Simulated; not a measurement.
# Bi3O2: a trial structure relaxed, part 2 of 3

Where does Bi3O2 go from the start given, anti-corundum type (R-3c, No. 167)?

DFT PBE, scalar-relativistic, plane waves, PAW. Earlier steps stand in the parts before.

### Step 3. A loose first relaxation

File input.yaml:

```yaml
crystal:
  lattice:
    - [3.2913645837, 1.9002702284, 5.9907778086]
    - [-3.2913645837, 1.9002702284, 5.9907778086]
    - [0.0, -3.8005404569, 5.9907778086]
  atoms:
    - { symbol: Bi, position: [0.05625, 0.44375, 0.75] }
    - { symbol: Bi, position: [0.75, 0.05625, 0.44375] }
    - { symbol: Bi, position: [0.44375, 0.75, 0.05625] }
    - { symbol: Bi, position: [0.94375, 0.55625, 0.25] }
    - { symbol: Bi, position: [0.25, 0.94375, 0.55625] }
    - { symbol: Bi, position: [0.55625, 0.25, 0.94375] }
    - { symbol: O, position: [0.85218, 0.85218, 0.85218] }
    - { symbol: O, position: [0.64782, 0.64782, 0.64782] }
    - { symbol: O, position: [0.14782, 0.14782, 0.14782] }
    - { symbol: O, position: [0.35218, 0.35218, 0.35218] }
basis:
  ecutwfc: 420
kpoints:
  mp_grid: { grid: [3, 3, 3] }
hamiltonian:
  xc: pbe
scf:
  occupations: { method: gaussian, width: 0.1 }
  lower_state_search: "off"
output:
  forces: true
  stress: true
  eigenvalues: true
relax:
  adjacent_minimum: "off"
  f_tol: 0.04
  max_steps: 70
  cell: { stress_tol: 0.4 }
```

Run with:

```console
dft run input.yaml --threads 1 --pin off --max-ram 2560MiB --backend cpu --events-out ev --progress --plain --runs-dir out
```

Output:

```text
Warning: RAYON_NUM_THREADS=1 ignored (pool sized by the plan → 1); use --threads N
Engine: dft, x86_64-unknown-linux-gnu
Pseudopotentials: kind: paw
Pseudopotential: Bi, paw, valence charge 15, recommended cutoff 420 eV (normal), Bi.paw
Pseudopotential: O, paw, valence charge 6, recommended cutoff 420 eV (normal), O.paw
Functional definition: PBE
  parameter kappa = 0.804
  parameter beta = 0.06672455060314922
  exchange = pbe_x(kappa = kappa, mu = beta*pi^2/3)
  correlation = pbe_c(beta = beta)
Crystal: 10 atoms, lattice volume = 224.815 Å³
Basis set: ecut = 420 eV, 4341 PW (Γ), exchange–correlation on 96×96×96 points (8 copies of the dense FFT grid, shifted against one another)
Bands: 69, of which v1, the nominal top of the filled ones, is band 57 counted from 1 (56 counted from 0)
Symmetry: 12 space group operations
Space group: R-3c (ITA 167), of the structure as read, at distance tolerance 6.1e-5 Å
k-points: 6 of 27
Non-local potential: Bi, projectors of the file, l = 0: 2, l = 1: 2, l = 2: 2, l = 3: 2
Non-local potential: O, projectors of the file, l = 0: 2, l = 1: 2, l = 2: 1
PAW form: soft (Blöchl's): semilocal exchange-correlation on the pseudo side does not see the compensation charge
PAW one-centre angular grid: Bi, 590 points (default); XC on 64 Gauss nodes
PAW one-centre angular grid: O, 110 points (default); XC on 64 Gauss nodes
Initial density: superposition of atomic densities (neutral atoms: chi_scale 0, normalization atom), corrected by the library's trained network
Initial wavefunctions: pseudopotential atomic-orbital guess
Functional: x = pbe(κ = 0.804, μ = 0.2195149727645171), c = pbe(β = 0.06672455060314922)
SCF iter   1: F=—  HF=-76641.798016 eV  |F-HF|=—  |Δ(HF+E_count)|=         —  Δρ=2.51e-3  dr2=1.41e-2  ethr=1.77e-3  ⟨swp⟩=7.2  Hψ=1670  notcnv=0
preconditioner: auto → Resta (q_TF=auto, 2.436 Å⁻¹)  ε∞=3.3  [insulator: Δε(μ)=0.123 eV  Ē_g=17.582 eV  σ=0.100 eV  W_gap=0.50  n_scr=58 (ndim 8)  ℏωp=26.4 eV  f_vac=0.001  D(μ)=9.50/eV (n_scr^D=70)  ε∞_Penn≈3.3]
SCF iter   2: F=—  HF=-76641.793399 eV  |F-HF|=—  |Δ(HF+E_count)|=   4.62e-3  Δρ=1.24e-3  dr2=3.95e-3  ethr=1.24e-5  ⟨swp⟩=2.3  Hψ=815  notcnv=0
preconditioner: auto → Kerker (q_TF=auto, 2.436 Å⁻¹)  [metal: Δε(μ)=0.119 eV  Ē_g=17.582 eV  σ=0.100 eV  W_gap=0.49  n_scr=58 (ndim 8)  ℏωp=26.4 eV  f_vac=0.000  D(μ)=9.52/eV (n_scr^D=70)]
SCF iter   3: F=—  HF=-76641.793575 eV  |F-HF|=—  |Δ(HF+E_count)|=   1.75e-4  Δρ=3.38e-4  dr2=1.68e-4  ethr=3.47e-6  ⟨swp⟩=2.0  Hψ=535  notcnv=0
SCF iter   4: F=—  HF=-76641.793547 eV  |F-HF|=—  |Δ(HF+E_count)|=   2.71e-5  Δρ=1.38e-4  dr2=4.02e-5  ethr=1.47e-7  ⟨swp⟩=2.5  Hψ=728  notcnv=0
SCF iter   5: F=—  HF=-76641.793430 eV  |F-HF|=—  |Δ(HF+E_count)|=   1.17e-4  Δρ=2.65e-5  dr2=2.34e-6  ethr=3.53e-8  ⟨swp⟩=2.0  Hψ=536  notcnv=0
SCF iter   6: F=—  HF=-76641.793431 eV  |F-HF|=—  |Δ(HF+E_count)|=   8.41e-8  Δρ=8.39e-6  dr2=1.46e-7  ethr=2.05e-9  ⟨swp⟩=3.0  Hψ=777  notcnv=0
SCF iter   7: F=-76641.793431 eV  HF=-76641.793431 eV  |F-HF|=1.06e-9  |Δ(HF+E_count)|=   1.41e-8  Δρ=1.65e-6  dr2=6.86e-9  ethr=8.77e-11  ⟨swp⟩=8.2  Hψ=1669  notcnv=0
SCF 1 converged in 7 iterations: F = -76641.793431 eV  dr2 = 6.86e-9
relax step   1: F+E_penalty+E_count = -76641.79343059 eV  Δ(F+E_penalty+E_count) = +0.000e0 eV  max|allowed force component| = 7.266e-1 eV/Å  Δτ_max = 0.0000 Å  P = -3.812 GPa  Ω = 224.815 Å³  (7 SCF iters, dr2 threshold 1.00e-7 eV, accepted)
Crystal: 10 atoms, lattice volume = 206.546 Å³
Basis set: ecut = 420 eV, 4069 PW (Γ), exchange–correlation on 96×96×96 points (8 copies of the dense FFT grid, shifted against one another)
Initial density: handed on by an earlier stage of this run
Initial wavefunctions: those handed on with the density
iter 1 solved again at ethr=2.77e-4 eV; its pass at ethr=3.10e-3 eV (dr2=3.16e-1 eV) is discarded
SCF iter   1: F=—  HF=-76642.755570 eV  |F-HF|=—  |Δ(HF+E_count)|=         —  Δρ=1.16e-2  dr2=3.21e-1  ethr=2.77e-4  ⟨swp⟩=1.2  Hψ=2061  notcnv=0
preconditioner: auto → Resta (q_TF=auto, 2.471 Å⁻¹)  ε∞=3.4  [insulator: Δε(μ)=0.188 eV  Ē_g=17.984 eV  σ=0.100 eV  W_gap=0.52  n_scr=58 (ndim 8)  ℏωp=27.6 eV  f_vac=0.000  D(μ)=6.90/eV (n_scr^D=58)  ε∞_Penn≈3.4]
SCF iter   2: F=—  HF=-76642.680134 eV  |F-HF|=—  |Δ(HF+E_count)|=   7.54e-2  Δρ=5.08e-3  dr2=4.90e-2  ethr=2.77e-4  ⟨swp⟩=3.0  Hψ=828  notcnv=0
preconditioner: auto → Kerker (q_TF=auto, 2.471 Å⁻¹)  [metal: Δε(μ)=0.039 eV  Ē_g=17.981 eV  σ=0.100 eV  W_gap=0.21  n_scr=58 (ndim 8)  ℏωp=27.6 eV  f_vac=0.000  D(μ)=6.75/eV (n_scr^D=58)]
SCF iter   3: F=—  HF=-76642.672913 eV  |F-HF|=—  |Δ(HF+E_count)|=   7.22e-3  Δρ=1.37e-3  dr2=3.66e-3  ethr=4.30e-5  ⟨swp⟩=3.0  Hψ=757  notcnv=0
SCF iter   4: F=—  HF=-76642.673004 eV  |F-HF|=—  |Δ(HF+E_count)|=   9.08e-5  Δρ=2.55e-4  dr2=2.15e-4  ethr=3.21e-6  ⟨swp⟩=2.8  Hψ=575  notcnv=0
SCF iter   5: F=—  HF=-76642.672892 eV  |F-HF|=—  |Δ(HF+E_count)|=   1.12e-4  Δρ=7.23e-5  dr2=1.24e-5  ethr=1.88e-7  ⟨swp⟩=2.0  Hψ=552  notcnv=0
SCF iter   6: F=-76642.672893 eV  HF=-76642.672893 eV  |F-HF|=9.41e-8  |Δ(HF+E_count)|=   5.86e-7  Δρ=2.02e-5  dr2=9.61e-7  ethr=8.77e-10  ⟨swp⟩=7.3  Hψ=1993  notcnv=0
SCF 2 converged in 6 iterations: F = -76642.672893 eV  dr2 = 9.61e-7
relax step   2: F+E_penalty+E_count = -76642.67289288 eV  Δ(F+E_penalty+E_count) = -8.795e-1 eV  max|allowed force component| = 3.443e-1 eV/Å  Δτ_max = 0.1948 Å  P = +1.375 GPa  Ω = 206.546 Å³  energy of the carried Pulay correction = +2.834e-2 eV  (6 SCF iters, dr2 threshold 1.00e-6 eV, accepted)
Crystal: 10 atoms, lattice volume = 210.216 Å³
Basis set: ecut = 420 eV, 4129 PW (Γ), exchange–correlation on 96×96×96 points (8 copies of the dense FFT grid, shifted against one another)
iter 1 solved again at ethr=1.70e-4 eV; its pass at ethr=3.10e-3 eV (dr2=1.93e-1 eV) is discarded
SCF iter   1: F=—  HF=-76642.859864 eV  |F-HF|=—  |Δ(HF+E_count)|=         —  Δρ=1.08e-2  dr2=1.93e-1  ethr=1.70e-4  ⟨swp⟩=1.3  Hψ=2079  notcnv=0
preconditioner: auto → Kerker (q_TF=auto, 2.464 Å⁻¹)  [metal: Δε(μ)=0.067 eV  Ē_g=17.946 eV  σ=0.100 eV  W_gap=0.36  n_scr=58 (ndim 8)  ℏωp=27.3 eV  f_vac=0.000  D(μ)=6.58/eV (n_scr^D=58)]
SCF iter   2: F=—  HF=-76642.826708 eV  |F-HF|=—  |Δ(HF+E_count)|=   3.32e-2  Δρ=5.41e-3  dr2=4.76e-2  ethr=1.69e-4  ⟨swp⟩=2.3  Hψ=754  notcnv=0
SCF iter   3: F=—  HF=-76642.818936 eV  |F-HF|=—  |Δ(HF+E_count)|=   7.77e-3  Δρ=7.61e-4  dr2=1.21e-3  ethr=4.18e-5  ⟨swp⟩=2.0  Hψ=750  notcnv=0
SCF iter   4: F=—  HF=-76642.819058 eV  |F-HF|=—  |Δ(HF+E_count)|=   1.23e-4  Δρ=1.81e-4  dr2=1.50e-4  ethr=1.06e-6  ⟨swp⟩=2.0  Hψ=548  notcnv=0
SCF iter   5: F=—  HF=-76642.818966 eV  |F-HF|=—  |Δ(HF+E_count)|=   9.26e-5  Δρ=7.05e-5  dr2=1.72e-5  ethr=1.31e-7  ⟨swp⟩=2.3  Hψ=599  notcnv=0
SCF iter   6: F=-76642.818965 eV  HF=-76642.818965 eV  |F-HF|=1.17e-7  |Δ(HF+E_count)|=   1.13e-6  Δρ=1.67e-5  dr2=7.05e-7  ethr=8.77e-10  ⟨swp⟩=5.3  Hψ=2003  notcnv=0
SCF 3 converged in 6 iterations: F = -76642.818965 eV  dr2 = 7.05e-7
relax step   3: F+E_penalty+E_count = -76642.81896485 eV  Δ(F+E_penalty+E_count) = -1.461e-1 eV  max|allowed force component| = 8.589e-2 eV/Å  Δτ_max = 0.1875 Å  P = +0.030 GPa  Ω = 210.216 Å³  energy of the carried Pulay correction = +2.245e-2 eV  (6 SCF iters, dr2 threshold 1.00e-6 eV, accepted)
Crystal: 10 atoms, lattice volume = 210.448 Å³
Basis set: ecut = 420 eV, 4141 PW (Γ), exchange–correlation on 96×96×96 points (8 copies of the dense FFT grid, shifted against one another)
iter 1 solved again at ethr=6.42e-6 eV; its pass at ethr=3.10e-3 eV (dr2=7.32e-3 eV) is discarded
SCF iter   1: F=—  HF=-76642.832748 eV  |F-HF|=—  |Δ(HF+E_count)|=         —  Δρ=2.16e-3  dr2=7.44e-3  ethr=6.42e-6  ⟨swp⟩=2.7  Hψ=2029  notcnv=0
preconditioner: auto → Kerker (q_TF=auto, 2.463 Å⁻¹)  [metal: Δε(μ)=0.004 eV  Ē_g=17.909 eV  σ=0.100 eV  W_gap=0.02  n_scr=58 (ndim 8)  ℏωp=27.3 eV  f_vac=0.000  D(μ)=7.86/eV (n_scr^D=58)]
SCF iter   2: F=—  HF=-76642.831387 eV  |F-HF|=—  |Δ(HF+E_count)|=   1.36e-3  Δρ=1.10e-3  dr2=1.91e-3  ethr=6.42e-6  ⟨swp⟩=2.0  Hψ=756  notcnv=0
SCF iter   3: F=—  HF=-76642.831061 eV  |F-HF|=—  |Δ(HF+E_count)|=   3.27e-4  Δρ=1.50e-4  dr2=5.03e-5  ethr=1.68e-6  ⟨swp⟩=2.0  Hψ=752  notcnv=0
SCF iter   4: F=—  HF=-76642.830917 eV  |F-HF|=—  |Δ(HF+E_count)|=   1.44e-4  Δρ=3.76e-5  dr2=6.76e-6  ethr=4.41e-8  ⟨swp⟩=2.0  Hψ=548  notcnv=0
SCF iter   5: F=—  HF=-76642.830916 eV  |F-HF|=—  |Δ(HF+E_count)|=   8.26e-7  Δρ=1.49e-5  dr2=7.64e-7  ethr=5.93e-9  ⟨swp⟩=2.8  Hψ=730  notcnv=0
SCF iter   6: F=-76642.830916 eV  HF=-76642.830916 eV  |F-HF|=7.07e-9  |Δ(HF+E_count)|=   4.69e-8  Δρ=3.42e-6  dr2=3.42e-8  ethr=4.04e-10  ⟨swp⟩=6.5  Hψ=1619  notcnv=0
SCF 4 converged in 6 iterations: F = -76642.830916 eV  dr2 = 3.42e-8
relax step   4: F+E_penalty+E_count = -76642.83091566 eV  Δ(F+E_penalty+E_count) = -1.195e-2 eV  max|allowed force component| = 2.893e-2 eV/Å  Δτ_max = 0.0362 Å  P = -0.166 GPa  Ω = 210.448 Å³  energy of the carried Pulay correction = +2.208e-2 eV  (6 SCF iters, dr2 threshold 4.61e-7 eV, accepted)
Initial wavefunctions: pseudopotential atomic-orbital guess (no wavefunctions were taken with the density)
iter 1 solved again at ethr=1.47e-7 eV; its pass at ethr=3.10e-3 eV (dr2=1.68e-4 eV) is discarded
SCF iter   1: F=—  HF=-76642.814866 eV  |F-HF|=—  |Δ(HF+E_count)|=         —  Δρ=2.80e-4  dr2=2.62e-5  ethr=1.47e-7  ⟨swp⟩=3.2  Hψ=2891  notcnv=0
preconditioner: auto → Kerker (q_TF=auto, 2.463 Å⁻¹)  [metal: Δε(μ)=0.002 eV  Ē_g=17.911 eV  σ=0.100 eV  W_gap=0.01  n_scr=58 (ndim 8)  ℏωp=27.3 eV  f_vac=0.000  D(μ)=7.89/eV (n_scr^D=58)]
SCF iter   2: F=—  HF=-76642.814895 eV  |F-HF|=—  |Δ(HF+E_count)|=   2.97e-5  Δρ=1.37e-4  dr2=4.91e-6  ethr=2.30e-8  ⟨swp⟩=2.0  Hψ=572  notcnv=0
SCF iter   3: F=—  HF=-76642.814951 eV  |F-HF|=—  |Δ(HF+E_count)|=   5.51e-5  Δρ=1.99e-5  dr2=2.35e-7  ethr=4.31e-9  ⟨swp⟩=2.0  Hψ=576  notcnv=0
iter 4 did not close the SCF: its close was put off for the readings that it lacked (scf_convergence_deferred on its scf_iter line)
SCF iter   4: F=-76642.814951 eV  HF=-76642.814951 eV  |F-HF|=2.47e-10  |Δ(HF+E_count)|=   2.69e-7  Δρ=9.21e-7  dr2=2.34e-9  ethr=2.06e-10  ⟨swp⟩=2.0  Hψ=577  notcnv=0
iter 5 did not close the SCF: its close was put off for the readings that it lacked (scf_convergence_deferred on its scf_iter line)
SCF iter   5: F=-76642.814951 eV  HF=-76642.814951 eV  |F-HF|=1.89e-10  |Δ(HF+E_count)|=  8.73e-11  Δρ=3.59e-7  dr2=6.36e-10  ethr=2.05e-12  ⟨swp⟩=3.0  Hψ=787  notcnv=0
SCF iter   6: F=-76642.814951 eV  HF=-76642.814951 eV  |F-HF|=4.37e-11  |Δ(HF+E_count)|=  2.91e-11  Δρ=1.10e-7  dr2=5.52e-11  ethr=1.00e-12  ⟨swp⟩=1.8  Hψ=1010  notcnv=0
SCF 5 converged in 6 iterations: F = -76642.814951 eV  dr2 = 5.52e-11
relax step   5: F+E_penalty+E_count = -76642.81495083 eV  Δ(F+E_penalty+E_count) = +1.596e-2 eV  max|allowed force component| = 2.908e-2 eV/Å  Δτ_max = 0.0000 Å  P = -0.284 GPa  Ω = 210.448 Å³  stress off target by 3.52e-1 GPa  SCF on the basis re-selected at this cell (its energy is not comparable with the rows above)  (6 SCF iters)
basis re-selected at this cell: Δ(F+E_penalty+E_count) = +1.596e-2 eV, ΔP = -0.118 GPa vs the last step (what re-selecting the basis moved, of the pressure what is left beyond the Pulay correction that the steps carried, after the strain that the cell walked since its last selection, with what the two solves' SCF thresholds leave and, on support functions, any second-order correction that the steps lacked; it is no measure of the basis error at this ecutwfc). This SCF's stress stands 3.52e-1 GPa from its target on what of the cell is left free (relax.cell.stress_tol is 4.00e-1 GPa) and its largest allowed force component is 2.91e-2 eV/Å (relax.f_tol is 4.00e-2 eV/Å): within both
SCF converged after 6 iterations
Free energy (F): -76642.814951 eV
Harris-Foulkes:  -76642.814951 eV  (|F-HF|=4.37e-11)
Internal energy: -76642.775513 eV  (E = F + TS)
E sigma→0 (E₀):  -76642.795232 eV
Entropy (-TS):   -0.039437 eV (-3.944 meV/atom)
Fermi energy:    11.522254 eV
--- Per-component energies (eV) ---
  E_band       = -456.649190
  E_kinetic    = 2498.934599
  E_local      = -9456.228965  (includes V_loc(G=0)·N_el)
  E_nonlocal   = 3561.561687
  E_hartree    = 3018.435538
  E_xc         = -1204.512994
  E_vxc        = -1243.267370  (∫ρ·V_xc dr)
  E_paw        = -64605.742263  (= ΣΔE_a)
  E_vpaw       = -1854.526394  (= ΣTr[D̂ρ^β])
  E_aug_tail   = 0.006508  (compensation charges beyond the density's cutoff)
  E_ewald      = -10455.229623
  E_smearing   = -0.039437  (= −TS)
  E_closure    = 0.000000  (closes the sum)
  Σ components = -76642.814951   (vs F -76642.814951, Δ=0.00e0)
--- Forces (eV/Å), atoms counted from 1 ---
  atom   1  Bi     0.00072279    -0.00000000    -0.00000000
  atom   2  Bi    -0.00036139     0.00062595     0.00000000
  atom   3  Bi    -0.00036139    -0.00062595    -0.00000000
  atom   4  Bi    -0.00072279     0.00000000     0.00000000
  atom   5  Bi     0.00036139    -0.00062595    -0.00000000
  atom   6  Bi     0.00036139     0.00062595     0.00000000
  atom   7  O     -0.00000000    -0.00000000     0.02907683
  atom   8  O      0.00000000     0.00000000    -0.02907683
  atom   9  O      0.00000000     0.00000000    -0.02907683
  atom  10  O     -0.00000000    -0.00000000     0.02907683
  max |Σ_I F_I| component: 3.70e-17 eV/Å
--- Stress (GPa, compression-positive) ---
       -0.249694       0.000000       0.000000
        0.000000      -0.249694       0.000000
        0.000000       0.000000      -0.351933
  P = ⅓ Tr σ = -0.2838 GPa (-2.838 kbar)
--- Band table (eV; the first three rows and the last of 6) ---
  k-point 0: bands = ["-11.7548", "-11.7472", "-11.7455", "-11.7050", "-11.7050", "-11.7035", "-11.7035", "-11.6976", "-11.6801", "-11.6801", "-11.6789", "-11.6748", "-11.6678", "-11.6678", "-11.6581", "-11.6581", "-11.6433", "-11.6433", "-11.6355", "-11.6142", "-11.6142", "-11.6141", "-11.6009", "-11.6009", "-11.5898", "-11.5857", "-11.5620", "-11.5620", "-11.5548", "-11.5548", "-6.9985", "-6.4855", "-6.3671", "-6.2516", "0.2254", "0.8672", "0.9756", "0.9756", "1.0683", "1.0683", "5.4682", "5.4682", "6.3111", "6.8511", "6.9468", "6.9468", "7.4929", "7.9407", "7.9407", "8.9090", "9.3177", "9.3271", "9.3271", "10.1118", "10.1118", "12.0472", "12.1086", "12.1086", "12.1384", "12.9839", "13.5797", "13.6117", "13.6117", "14.0051", "14.0051", "14.5269", "14.5269", "16.7086", "16.7086"]
  k-point 1: bands = ["-11.7704", "-11.7691", "-11.7580", "-11.7424", "-11.7001", "-11.6952", "-11.6891", "-11.6858", "-11.6834", "-11.6766", "-11.6742", "-11.6707", "-11.6676", "-11.6671", "-11.6551", "-11.6449", "-11.6417", "-11.6416", "-11.6292", "-11.6159", "-11.6104", "-11.6017", "-11.5988", "-11.5933", "-11.5883", "-11.5839", "-11.5653", "-11.5633", "-11.5596", "-11.5575", "-6.8272", "-6.5222", "-6.4307", "-6.3322", "0.1571", "0.3761", "0.8257", "0.9544", "1.1974", "1.3563", "6.0032", "6.0611", "6.3383", "7.0974", "7.1632", "7.2917", "7.5446", "7.5749", "8.3034", "8.4269", "8.9226", "8.9644", "9.4730", "9.9716", "9.9874", "11.3974", "11.5987", "12.1457", "12.3574", "13.2602", "13.4019", "13.8445", "14.0452", "14.1562", "14.3674", "14.4939", "14.8048", "15.0877", "15.9100"]
  k-point 2: bands = ["-11.7826", "-11.7750", "-11.7490", "-11.7402", "-11.7016", "-11.6984", "-11.6932", "-11.6841", "-11.6768", "-11.6759", "-11.6694", "-11.6682", "-11.6619", "-11.6594", "-11.6551", "-11.6530", "-11.6398", "-11.6362", "-11.6261", "-11.6168", "-11.6153", "-11.6127", "-11.5967", "-11.5960", "-11.5877", "-11.5754", "-11.5740", "-11.5637", "-11.5590", "-11.5558", "-6.7945", "-6.5067", "-6.4424", "-6.3705", "0.1273", "0.3098", "0.6010", "0.9261", "1.2695", "1.6396", "6.0530", "6.2649", "6.6325", "6.7145", "7.0052", "7.1626", "7.3097", "7.9013", "8.1464", "8.9322", "9.0530", "9.4084", "9.4733", "9.5202", "10.2789", "10.7853", "11.7800", "12.2957", "12.3186", "12.9452", "12.9747", "13.6319", "13.7692", "14.1730", "14.1959", "14.4933", "14.7797", "14.9238", "15.9827"]
  k-point 5: bands = ["-11.7837", "-11.7809", "-11.7437", "-11.7436", "-11.7048", "-11.6974", "-11.6920", "-11.6915", "-11.6858", "-11.6766", "-11.6711", "-11.6663", "-11.6591", "-11.6528", "-11.6470", "-11.6465", "-11.6417", "-11.6347", "-11.6172", "-11.6166", "-11.6075", "-11.6049", "-11.6040", "-11.5935", "-11.5914", "-11.5882", "-11.5691", "-11.5645", "-11.5619", "-11.5598", "-6.6731", "-6.6281", "-6.4361", "-6.3833", "0.1547", "0.3718", "0.4236", "0.8364", "1.4606", "1.5684", "6.0350", "6.3125", "6.3335", "6.9022", "7.2457", "7.3700", "7.3970", "8.1897", "8.3594", "8.5312", "8.9047", "9.2273", "9.5344", "10.0290", "10.7881", "10.8178", "11.2790", "11.5220", "11.5238", "12.8805", "13.0702", "13.5589", "13.9199", "14.0405", "14.1819", "14.5191", "14.9468", "15.0741", "15.6058"]
--- Relaxed structure (4 steps of the walk, 4 accepted, 1 SCFs on fresh bases) ---
  F+E_penalty+E_count = -76642.81495083 eV   max|allowed force component| = 2.908e-2 eV/Å   (the final SCF, on the basis selected at the relaxed cell)
  cell:  # Å, volume = 210.4478 Å³
    - [3.239127694617951, 1.8701112464111367, 5.790253622095782]
    - [-3.239127694617951, 1.8701112464111367, 5.790253622095782]
    - [-6.018855408596758e-34, -3.7402224928706, 5.790253622080174]
  atoms:
    - { symbol: Bi, position: [0.10883578325159288, 0.39116421674840696, 0.7500000000000001] }
    - { symbol: Bi, position: [0.75, 0.10883578325159299, 0.391164216748407] }
    - { symbol: Bi, position: [0.39116421674840707, 0.75, 0.10883578325159299] }
    - { symbol: Bi, position: [0.8911642167484071, 0.608835783251593, 0.24999999999999994] }
    - { symbol: Bi, position: [0.25000000000000017, 0.8911642167484071, 0.6088357832515932] }
    - { symbol: Bi, position: [0.608835783251593, 0.2500000000000001, 0.8911642167484073] }
    - { symbol: O, position: [0.8426774611544151, 0.8426774611544151, 0.8426774611544152] }
    - { symbol: O, position: [0.6573225388455849, 0.6573225388455849, 0.657322538845585] }
    - { symbol: O, position: [0.1573225388455849, 0.15732253884558492, 0.15732253884558492] }
    - { symbol: O, position: [0.34267746115441516, 0.34267746115441516, 0.3426774611544151] }
```

Wall time 17 s (1 thread of Intel Xeon 6975P-C (Granite Rapids), shared host); peak memory 0.55 GiB.

The steps of the relaxation:

```
step  energy from step 1 (eV/cell)  largest force component (eV/Å)  pressure (GPa)  volume (Å³)
   1                        0.0000                          0.7266           -3.81       224.82
   2                       -0.8795                          0.3443            1.38       206.55
   3                       -1.0255                          0.0859            0.03       210.22
   4                       -1.0375                          0.0289           -0.17       210.45
   5                       -1.0215                          0.0291           -0.28       210.45
```

Step 1 is the start. Step 5 repeats the geometry before it on a plane-wave basis chosen anew for that cell, so its energy need not be comparable with the rows above.

Lengths and angles in the start's conventional setting:

|  | before | after | change |
| --- | --- | --- | --- |
| a (Å) | 6.583 | 6.478 | -1.6 % |
| b (Å) | 6.583 | 6.478 | -1.6 % |
| c (Å) | 17.972 | 17.371 | -3.3 % |
| volume (Å³/atom) | 22.48 | 21.04 | -6.4 % |
| shortest distance (Å) | 2.565 | 2.447 | -4.6 % |
| space group (0.01 Å) | R-3c | R-3c | same |

The run keeps the 12 symmetry operations of the start, so it could not have lowered the symmetry.

(Part 2 of 3 ends here.)
